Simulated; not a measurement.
CH5AlClNS, SMILES C[S][Al]([NH2])[Cl], harmonic frequencies at the relaxed geometry

Computed with an electronic-structure code through its Python package.

Notebook, run cell by cell (the value of a cell's last expression is shown):

In [1]:
```python
import itertools

import dft as az
from ase.data import atomic_numbers, covalent_radii
import numpy as np
```

In [2]:
```python
BASIS_SET = "cc-pVDZ"
XC = "HF"
```

In [3]:
```python
mol = (
    az.Crystal.molecule()
    .atom("C", (-0.7181, 1.0282, 1.3295))
    .atom("S", (-1.2532, 1.0468, -0.4364))
    .atom("Al", (0.5865, -0.0438, -1.1439))
    .atom("N", (0.7231, -1.9442, -1.16))
    .atom("Cl", (2.4197, 1.091, -1.7321))
    .atom("H", (0.1854, 1.6453, 1.4445))
    .atom("H", (-1.5321, 1.5851, 1.9069))
    .atom("H", (-0.6147, 0.0533, 1.6913))
    .atom("H", (-0.1323, -2.2426, -1.7316))
    .atom("H", (0.419, -2.2704, -0.1652))
)
```

In [4]:
```python
calc = mol.calculation().basis(gaussian=BASIS_SET).functional(XC)
symbols = [site.symbol for site in mol.cartesian_sites]
start = np.array([site.position_ang for site in mol.cartesian_sites], dtype=float)
report = calc.relax(force_tolerance=0.003).run().report
end = np.array(report["positions_ang"])
```

In [5]:
```python
radius = [covalent_radii[atomic_numbers[s]] for s in symbols]
span = lambda where, i, j: np.linalg.norm(where[i] - where[j])
bonded = [(i, j) for i, j in itertools.combinations(range(len(symbols)), 2) if min(span(start, i, j), span(end, i, j)) < 1.2 * (radius[i] + radius[j])]
print("pair        before    after (A)")
for i, j in bonded:
    print(f"{symbols[i]}{i}-{symbols[j]}{j}".ljust(10), f"{span(start, i, j):8.4f} {span(end, i, j):8.4f}")
```
```text
pair        before    after (A)
C0-S1        1.8453   1.8408
C0-H5        1.1002   1.0869
C0-H6        1.1429   1.0877
C0-H7        1.0450   1.0869
S1-Al2       2.2527   2.1882
Al2-N3       1.9054   1.7662
Al2-Cl4      2.2348   2.1312
N3-H8        1.0712   1.0024
N3-H9        1.0902   1.0024
```

In [6]:
```python
minimum = az.Crystal.molecule()
for symbol, place in zip(symbols, end):
    minimum = minimum.atom(symbol, place.tolist())
vibrating = (
    minimum.calculation()
    .basis(gaussian=BASIS_SET)
    .functional(XC)
    .phonons(temperatures=(298.15, 498.15, 100))
)
vib = vibrating.run().report["vibrations"]
sums = vib["harmonic_sums"]
modes = [m["omega_inv_cm"] for m in sums["modes_at_gamma"] if m["rigid_motion"] == "no"]
for number, w in enumerate(modes, start=1):
    print(f"mode {number:2d} {w:9.1f} 1/cm {w / 8065.544 * 1000:8.2f} meV")
print("imaginary modes:", sum(w < 0 for w in modes), " zero-point energy:", round(sums["zero_point_energy_ev"], 4), "eV")
print("T (K)   F_vib (eV)   S_vib (meV/K)   C_vib (meV/K)")
for row in zip(sums["temperatures_k"], sums["vibrational_free_energy_ev"], vib["entropy_ev_per_k"], vib["heat_capacity_ev_per_k"]):
    print(f"{row[0]:6.1f} {row[1]:11.4f} {1000 * row[2]:13.4f} {1000 * row[3]:15.4f}")
```
```text
mode  1      48.4 1/cm     6.01 meV
mode  2      81.8 1/cm    10.14 meV
mode  3     107.6 1/cm    13.34 meV
mode  4     174.5 1/cm    21.64 meV
mode  5     234.1 1/cm    29.03 meV
mode  6     236.5 1/cm    29.32 meV
mode  7     349.0 1/cm    43.27 meV
mode  8     389.4 1/cm    48.28 meV
mode  9     416.6 1/cm    51.65 meV
mode 10     563.2 1/cm    69.83 meV
mode 11     735.4 1/cm    91.17 meV
mode 12     739.2 1/cm    91.65 meV
mode 13     874.7 1/cm   108.44 meV
mode 14    1043.3 1/cm   129.35 meV
mode 15    1061.7 1/cm   131.64 meV
mode 16    1459.6 1/cm   180.97 meV
mode 17    1576.9 1/cm   195.51 meV
mode 18    1579.5 1/cm   195.83 meV
mode 19    1666.9 1/cm   206.68 meV
mode 20    3217.2 1/cm   398.88 meV
mode 21    3318.2 1/cm   411.40 meV
mode 22    3325.5 1/cm   412.31 meV
mode 23    3783.0 1/cm   469.03 meV
mode 24    3871.3 1/cm   479.98 meV
imaginary modes: 0  zero-point energy: 1.9127 eV
T (K)   F_vib (eV)   S_vib (meV/K)   C_vib (meV/K)
 298.1      1.7688        0.9786          0.8624
 398.1      1.6570        1.2506          1.0200
 498.1      1.5196        1.4933          1.1462
```

The frequencies are harmonic and unscaled, in a modest basis. Timing: 4.5 min on 1 thread of Arm Neoverse V2, with other jobs on the host, peak memory 0.32 GiB.
